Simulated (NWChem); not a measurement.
# C5H8; SMILES C(/C=C/C)=C

```xyz
13

C     -0.2526     2.5292     0.0000
C      0.3964     1.3558     0.0000
C     -0.2482     0.0538     0.0000
C      0.4125    -1.1163     0.0000
C     -0.2185    -2.4658     0.0000
H     -1.3463     2.5742     0.0000
H      0.2849     3.4803     0.0000
H      1.4936     1.3534     0.0000
H     -1.3461     0.0469     0.0000
H      1.5105    -1.0886     0.0000
H      0.0912    -3.0515     0.8825
H     -1.3167    -2.4035     0.0000
H      0.0912    -3.0515    -0.8825
```
Atoms are numbered in this order, from 1.

Program: NWChem. Pople sets run with spherical d functions. Structure relaxed at the PBE0/def2-SVP level.

### Question
Order these by “dipole (D)”, lowest first: B3LYP/def2-SVPD; B3LYP/3-21G; B3LYP/STO-3G.

### Answer
B3LYP/STO-3G (0.47), B3LYP/3-21G (0.59), B3LYP/def2-SVPD (0.68)
